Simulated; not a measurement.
# interstitial Li in Al: molecular dynamics, part 3 of 3

Aim: see whether the interstitial stays in its void or moves on. The start is relaxed first. Runs: 300 steps of 1 fs at constant energy, with velocities drawn for 3000 K; 300 steps of 1 fs under a Nosé-Hoover thermostat at 2100 K. The host cell (fcc) has 32 atoms; the extra atom is the last.

DFT PBEsol, plane waves, PAW, scalar-relativistic, no spin polarisation. The steps go on from the part before.

### 11 Positions and forces

Positions (Å) and forces (eV/Å):

```xyz
33
Lattice="8.100 0.000 0.000 0.000 8.100 0.000 0.000 0.000 8.100" Properties=species:S:1:pos:R:3:forces:R:3 pbc="T T T" time_fs=100.0 T=2015 dE=1.6941
Al    4.136   -0.202   -0.335    0.958    0.766    1.739
Al    6.422    1.961    0.108   -0.121    0.748   -1.028
Al    6.380    0.387    2.371    0.642   -2.079   -0.589
Al   -0.030    0.032    0.089    0.233   -0.887   -0.400
Al    1.902    1.927   -0.060    0.131    1.148    0.549
Al    4.064    3.864    0.164   -0.184    0.499   -0.214
Al    5.949    5.946   -0.676    0.866   -0.475    1.873
Al    2.077   -0.343    1.797    0.160   -1.106    0.709
Al    4.455    1.664    1.631   -1.267    0.290    0.578
Al    6.119    3.925    1.995   -1.297   -0.945   -0.051
Al    3.797   -0.157    4.297    0.758    0.344   -1.479
Al    6.082    2.085    4.082   -0.645   -0.084    0.605
Al    6.091    0.000    6.080    0.797    1.240   -0.502
Al    0.258    4.403   -0.191   -1.111   -1.262    0.242
Al    2.225    6.261   -0.243   -1.610   -0.903    0.921
Al    0.069    2.300    2.215   -0.856   -0.437   -0.419
Al    1.596    4.523    1.921    0.986    0.154    0.573
Al    4.688    6.252    1.963   -0.987    0.068   -0.469
Al    0.124   -0.244    4.208   -0.624    1.640   -0.264
Al    2.164    1.980    4.565   -1.635    0.633   -1.685
Al    3.559    3.897    3.836    1.373    0.707   -0.748
Al    5.781    6.148    4.339    0.882   -0.645   -0.406
Al    2.252    0.343    6.206   -2.764   -3.209    0.525
Al    3.979    1.953    6.272    2.654    1.478    0.222
Al    6.042    3.813    5.925   -0.624    0.413    0.928
Al   -0.779    5.997    1.848    1.262    1.597    0.152
Al   -0.250    4.125    4.008    0.552    0.641    0.560
Al    1.771    6.045    4.242    1.348   -0.676   -0.809
Al    0.075    2.229    6.159   -0.401   -0.527   -0.302
Al    2.255    4.104    6.127   -0.926   -0.575    0.345
Al    3.871    6.011    6.128    0.347   -0.585   -1.938
Al    0.039    6.005    6.059   -0.250    0.656   -0.058
Li    2.175    1.814    2.217    1.355    1.373    0.838
33
Lattice="8.100 0.000 0.000 0.000 8.100 0.000 0.000 0.000 8.100" Properties=species:S:1:pos:R:3:forces:R:3 pbc="T T T" time_fs=200.0 T=1962 dE=4.2484
Al    4.012   -0.023   -0.166    0.149    0.741    0.933
Al    6.380    1.804   -0.119   -3.201    0.779    2.116
Al    6.344   -0.312    1.814   -0.515    0.559    0.506
Al   -0.025   -0.240   -0.147    0.023   -0.499   -0.520
Al    2.082    1.736   -0.149   -0.278    1.780    1.213
Al    3.891    4.068   -0.310    0.993   -0.987   -0.386
Al    6.161    6.160   -0.236   -0.138   -1.334    0.615
Al    1.707   -0.222    1.539    0.348   -1.619    0.979
Al    4.624    2.298    1.688    0.042   -0.006    0.142
Al    6.273    4.394    2.407   -1.631    0.084   -0.122
Al    4.060   -0.354    3.208    0.672    1.017    0.590
Al    6.142    2.250    3.939   -0.948   -0.840    0.940
Al    5.904    0.009    6.208    0.628    1.132   -1.222
Al    0.141    4.327    0.783    0.359    0.343   -2.649
Al    2.061    5.955   -0.322   -0.579    1.130    0.238
Al   -0.151    2.257    1.910    0.462   -2.228    0.918
Al    2.301    4.646    2.379   -1.392   -1.136   -1.046
Al    3.967    6.003    1.323    1.921    0.540    0.541
Al   -0.290   -0.007    4.103    1.425    2.437   -0.020
Al    1.639    1.916    4.484    0.307   -0.831   -0.472
Al    3.430    3.992    4.365    1.449   -0.065    1.159
Al    6.365    6.331    4.431   -3.213   -2.071   -1.106
Al    2.048    0.193    6.097   -1.640   -3.576    0.444
Al    3.759    1.719    5.804    2.938    1.661   -0.112
Al    6.333    4.078    6.216   -0.543   -0.630    0.015
Al    0.067    5.978    2.599    0.210    0.864   -0.175
Al    0.180    3.666    4.215   -1.077    2.456   -0.167
Al    1.970    6.658    4.123    0.396   -0.625    0.339
Al   -0.160    1.790    6.465    2.344    1.018   -3.285
Al    1.676    3.935    6.434   -0.383   -0.813   -0.408
Al    4.156    6.304    6.044   -0.801   -1.091   -1.042
Al    0.053    5.967    5.975    1.152    0.270    0.917
Li    2.408    1.655    2.340    0.521    1.540    0.128
33
Lattice="8.100 0.000 0.000 0.000 8.100 0.000 0.000 0.000 8.100" Properties=species:S:1:pos:R:3:forces:R:3 pbc="T T T" time_fs=300.0 T=2181 dE=3.9581
Al    3.812    0.014    0.061    0.087    0.644    0.381
Al    5.671    2.310    0.262    0.010   -0.909   -0.781
Al    5.704    0.043    1.985    1.240   -0.346   -1.681
Al    0.036   -0.048    0.201    0.109    0.055   -1.243
Al    1.418    2.266   -0.417    1.683   -1.245    0.546
Al    3.714    3.657   -0.225   -0.491    0.544   -0.107
Al    5.979    5.394   -0.196   -0.275    0.705    1.236
Al    2.442   -0.719    2.289   -0.948    0.559   -0.504
Al    3.782    2.770    2.457    1.977   -0.439   -1.237
Al    6.299    3.931    2.127   -1.068    2.169   -0.228
Al    4.280   -0.056    3.877   -1.225    1.032    2.120
Al    6.253    1.990    3.678   -0.817   -0.387    1.876
Al    6.190   -0.122    5.896    1.456    0.809    0.428
Al    0.195    4.365    0.052   -0.770    0.138   -0.654
Al    2.649    5.849    0.230   -0.123    1.201   -1.949
Al   -0.456    2.053    1.564    0.679   -0.435   -0.299
Al    1.816    4.455    1.937    0.394   -0.678    1.609
Al    4.427    5.640    2.533   -1.396   -0.204   -2.168
Al    0.285    0.438    3.455   -0.130   -0.798    1.130
Al    2.071    2.506    4.211   -0.042   -1.713    0.666
Al    4.356    4.031    4.580   -1.864    0.125   -0.410
Al    6.079    6.196    4.106    2.347   -0.613    0.477
Al    1.756    0.017    5.999    0.491    0.108   -0.187
Al    4.351    1.693    6.293   -0.812    0.009   -1.682
Al    6.218    3.776    5.883    1.418    0.651    1.135
Al   -0.212    6.243    1.872   -0.374   -0.292    1.025
Al    0.065    4.285    3.812   -0.323   -0.098    0.586
Al    2.407    5.846    4.408   -0.030    1.219   -0.380
Al   -0.396    1.853    6.103    0.186   -0.368   -0.751
Al    1.644    4.091    5.875    0.456   -0.042    2.370
Al    4.436    6.443    6.232   -2.346   -1.287   -0.261
Al    0.030    5.980    6.028   -0.537    0.912   -0.063
Li    1.636    1.977    2.074    1.038   -1.023   -1.003
```

Reading of run 2. Against a set 2100 K the second half averages 2069 K with a spread of 232 K (in equilibrium 33 atoms would scatter by about 303 K, over a far longer run). The conserved energy strays from its start by at most 0.15 meV/atom, under 0.1 % of the mean kinetic energy, so a step of 1 fs is short enough over this time. The atom that moves most swings out by 1.33 Å (the median distance to the nearest neighbour, bonds to H left out, is 2.52 Å), and none ends a neighbour distance from its start. The interstitial Li33 strays up to 0.81 Å from where this run began and ends 0.58 Å from it (the host's drift taken out), so it has kept its site.

### 12 Summary of results

What follows sums up all 3 parts.

```
                                     quantity                                     value
                      relaxation of the start                   4 moves, 2.161 eV lower
                                run 1: length                         300 steps of 1 fs
      run 1: temperature, first and last step                           3000 and 1788 K
              run 1: temperature, second half          mean 1492 K, from 1329 to 1801 K
         run 1: potential energy, second half  +189 meV/atom from this run's first step
    run 1: largest change of the total energy                             0.14 meV/atom
 run 1: mean square displacement, second half                     Li 0.271, Al 0.180 Å²
                                run 2: length                         300 steps of 1 fs
      run 2: temperature, first and last step                           2100 and 2181 K
              run 2: temperature, second half          mean 2069 K, from 1282 to 2403 K
         run 2: potential energy, second half  +118 meV/atom from this run's first step
run 2: largest change of the conserved energy                             0.15 meV/atom
 run 2: mean square displacement, second half                     Al 0.337, Li 0.321 Å²
```

**Reading.** Mean temperatures of the second halves: 1492 K, 2069 K. In the last run: the interstitial Li33 strays up to 0.81 Å from where this run began and ends 0.58 Å from it (the host's drift taken out), so it has kept its site. A run of 300 fs with 33 atoms shows the motion but fixes no equilibrium value.

Wall-clock times with 33 atoms in the input: PBEsol relaxation, 21 s; PBEsol dynamics run (2 runs), 16 min each. They ran on 2 threads of AMD EPYC 9R14 (Zen 4). Launch command: `dft run input.yaml --threads 2 --pin off --max-ram 5120MiB --backend cpu --events-out ev --progress --plain --runs-dir out`. Each time covers all that its run computed. The machines were shared, and the program was a development build.
